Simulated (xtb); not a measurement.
**B2H3F3 (diborane tri F): levels of theory compared**

Aim: a comparison of 3 runs (GFN-FF, GFN0-xTB, GFN1-xTB) of B2H3F3 (diborane tri F). 

The results are computed with xtb 6.7.1.

**1. The structure to begin with**

The species is B2H3F3 (8 atoms), meant as a singlet with charge 0. The shape is that of a GFN1-xTB optimisation.

Bond lengths: B1–F2 1.331 Å, B1–F3 1.337 Å, B1–B5 1.837 Å, B5–F6 1.345 Å, H4–B5 1.342 Å, B5–H7 1.175 Å, B5–H8 1.342 Å. Some angles: F2–B1–F3 117.9°, F2–B1–B5 122.6°, F3–B1–B5 119.5°, B1–B5–F6 117.5°, B1–B5–H4 47.8°, B1–B5–H7 122.6°, B1–B5–H8 47.8°, F6–B5–H7 119.9°, F6–B5–H8 108.7°, H4–B5–F6 108.7°.

**2. Energy and gradient at GFN-FF (run 1)**

The input, struc.xyz:

```xyz
8

B      0.79470     0.35781    -0.25339
F      1.15817     1.58282     0.11861
F      1.64031    -0.34054    -1.01831
H      0.41127    -0.41321     0.80675
B     -0.80609    -0.39331     0.24320
F     -1.62623     0.34492     1.01289
H     -1.12684    -1.47467    -0.08569
H     -0.44527     0.33618    -0.82406
```

Launch:

```console
xtb struc.xyz --chrg 0 --grad --gfnff > struc.out 2> xtb.err
```

The program printed:

```text
* xtb version 6.7.1
[...]
         ::                     SUMMARY                     ::
         :::::::::::::::::::::::::::::::::::::::::::::::::::::
         :: total energy              -0.552455880660 Eh    ::
         :: gradient norm              0.040810210754 Eh/a0 ::
         ::.................................................::
         :: bond energy               -0.537185386734 Eh    ::
         :: angle energy               0.023261917291 Eh    ::
         :: torsion energy             0.000368361237 Eh    ::
         :: repulsion energy           0.024433560146 Eh    ::
         :: electrostat energy        -0.061091205618 Eh    ::
         :: dispersion energy         -0.002052306528 Eh    ::
         :: HB energy                 -0.000000001172 Eh    ::
         :: XB energy                  0.000000000000 Eh    ::
         :: bonded atm energy         -0.000190819283 Eh    ::
         :: external energy            0.000000000000 Eh    ::
         :: add. restraining           0.000000000000 Eh    ::
         :: total charge               0.000000000000 e     ::
[...]
molecular dipole:
                 x           y           z       tot (Debye)
 q only:       -0.576      -0.897      -0.109       2.724
           -------------------------------------------------
          | TOTAL ENERGY               -0.552455880660 Eh   |
          | GRADIENT NORM               0.040810210754 Eh/α |
           -------------------------------------------------
########################################################################
[WARNING] Runtime exception occurred
-1- gfnff_setup: Could not read topology file.
########################################################################
[...]
```

Standard error:

```text
normal termination of xtb
```

Run time: 0.026 s. Hardware: 1 thread of Intel Xeon 6975P-C (Granite Rapids), shared host.

**3. Energy and forces at GFN0-xTB (run 2)**

The input, struc.tmol:

```
$coord
      1.501765351240      0.676162904652     -0.478837702719  b
      2.188624105758      2.991096304580      0.224140415642  f
      3.099736659485     -0.643527334480     -1.924327009968  f
      0.777187663275     -0.780853731957      1.524536551042  h
     -1.523289331800     -0.743248182077      0.459581393509  b
     -3.073129315650      0.651804334906      1.914084694372  f
     -2.129418986273     -2.786722424202     -0.161930631619  h
     -0.841438351512      0.635288128577     -1.557247710259  h
$end
```

Launch:

```console
xtb --grad --gfn 0 --parallel 1 -- struc.tmol > struc.out 2> xtb.err
```

The program printed, shortened:

```text
* xtb version 6.7.1
[...]
          :  # basis functions                  26          :
[...]
          :  # electrons                        30          :
[...]
 Zeroth order Hamiltonian       ...        0 min,  0.000 sec ( 14.179%)
[...]
         ::                     SUMMARY                     ::
         :::::::::::::::::::::::::::::::::::::::::::::::::::::
         :: total energy             -16.012213415123 Eh    ::
         :: gradient norm              0.067140459433 Eh/a0 ::
         :: HOMO-LUMO gap              6.698220813018 eV    ::
         ::.................................................::
         :: H0 energy                -16.026469448109 Eh    ::
         :: repulsion energy           0.105063961523 Eh    ::
         :: electrostat energy        -0.065691946780 Eh    ::
         :: -> Gsolv                   0.000000000000 Eh    ::
         ::    -> Gsasa                0.000000000000 Eh    ::
         ::    -> Gshift               0.000000000000 Eh    ::
         :: dispersion energy         -0.001286628131 Eh    ::
         :: short-range corr.         -0.023829353627 Eh    ::
         :: add. restraining           0.000000000000 Eh    ::
         :: total charge               0.000000000000 e     ::
         :::::::::::::::::::::::::::::::::::::::::::::::::::::
[...]
        15        2.0000           -0.4300145             -11.7013 (HOMO)
        16                         -0.1838594              -5.0031 (LUMO)
[...]
          | TOTAL ENERGY              -16.012213415123 Eh   |
          | GRADIENT NORM               0.067140459433 Eh/α |
          | HOMO-LUMO GAP               6.698220813018 eV   |
           -------------------------------------------------
[...]
```

Standard error:

```text
normal termination of xtb
```

Wall time 0.03 s (1 thread of Intel Xeon 6975P-C (Granite Rapids), shared host).

**4. Energy and forces at GFN1-xTB (run 3)**

The input, detailed.inp:

```
$chrg 0
$spin 0
$end
```

The input, mol.xyz:

```xyz
8
start
B      0.79470     0.35781    -0.25339
F      1.15817     1.58282     0.11861
F      1.64031    -0.34054    -1.01831
H      0.41127    -0.41321     0.80675
B     -0.80609    -0.39331     0.24320
F     -1.62623     0.34492     1.01289
H     -1.12684    -1.47467    -0.08569
H     -0.44527     0.33618    -0.82406
```

Launch:

```console
xtb mol.xyz --json --gfn 1 --input detailed.inp --grad > run.log
```

The program printed:

```text
* xtb version 6.7.1
[...]
          :  # basis functions                  26          :
[...]
          :  # electrons                        30          :
[...]
          :  Hamiltonian                  GFN1-xTB          :
[...]
          :  net charge                          0          :
          :  unpaired electrons                  0          :
[...]
   *** convergence criteria satisfied after 11 iterations ***
[...]
         ::                     SUMMARY                     ::
         :::::::::::::::::::::::::::::::::::::::::::::::::::::
         :: total energy             -19.906122169264 Eh    ::
         :: gradient norm              0.000406880032 Eh/a0 ::
         :: HOMO-LUMO gap              7.448325449346 eV    ::
         ::.................................................::
         :: SCC energy               -19.983254335976 Eh    ::
         :: -> electrostatic           0.065135513763 Eh    ::
         :: repulsion energy           0.078727901189 Eh    ::
         :: dispersion energy         -0.001595734477 Eh    ::
         :: halogen bond corr.         0.000000000000 Eh    ::
         :: add. restraining           0.000000000000 Eh    ::
         :: total charge               0.000000000000 e     ::
         :::::::::::::::::::::::::::::::::::::::::::::::::::::
[...]
        15        2.0000           -0.4885761             -13.2948 (HOMO)
        16                         -0.2148552              -5.8465 (LUMO)
[...]
     #   Z sym  total        # sym  WBO       # sym  WBO       # sym  WBO
 ---------------------------------------------------------------------------
     1   5 B    3.314 --     2 F    0.974     3 F    0.955     8 H    0.455
                             4 H    0.455     5 B    0.422
     2   9 F    1.107 --     1 B    0.974
     3   9 F    1.085 --     1 B    0.955
     4   1 H    1.033 --     5 B    0.490     1 B    0.455
     5   5 B    3.385 --     6 F    0.961     7 H    0.939     4 H    0.490
                             8 H    0.490     1 B    0.422
     6   9 F    1.080 --     5 B    0.961
     7   1 H    0.997 --     5 B    0.939
     8   1 H    1.033 --     5 B    0.490     1 B    0.455
 ---------------------------------------------------------------------------
[...]
          | TOTAL ENERGY              -19.906122169264 Eh   |
          | GRADIENT NORM               0.000406880032 Eh/α |
          | HOMO-LUMO GAP               7.448325449346 eV   |
           -------------------------------------------------
[...]
```

Standard error:

```text
normal termination of xtb
```

It took 0.03 s on 1 thread of Intel Xeon 6975P-C (Granite Rapids), shared host.

**5. Overview of the runs**

```csv
run,level,energy (Eh),dipole moment (D),dispersion energy (kJ/mol),largest force (eV/Å),wall time
1,GFN-FF,-0.552456,2.72,-5.39,1.309,0.026 s
2,GFN0-xTB,-16.012213,1.29,-3.38,1.760,0.03 s
3,GFN1-xTB,-19.906122,1.36,-4.19,0.017,0.03 s
```

**6. Outcome**

| quantity | value |
| --- | --- |
| run 3: total energy | -19.90612 Eh |
| run 3: dipole moment | 1.36 D |
| run 3: HOMO energy | -13.29 eV |
| run 3: LUMO energy | -5.85 eV |
| run 3: HOMO–LUMO gap | 7.45 eV |
| run 3: dispersion energy | -4.19 kJ/mol |
| run 3: largest force on an atom | 0.017 eV/Å |

The dipole moment runs from 1.29 D (GFN0-xTB) to 2.72 D (GFN-FF). All runs together took 0.086 s, the longest 0.03 s.
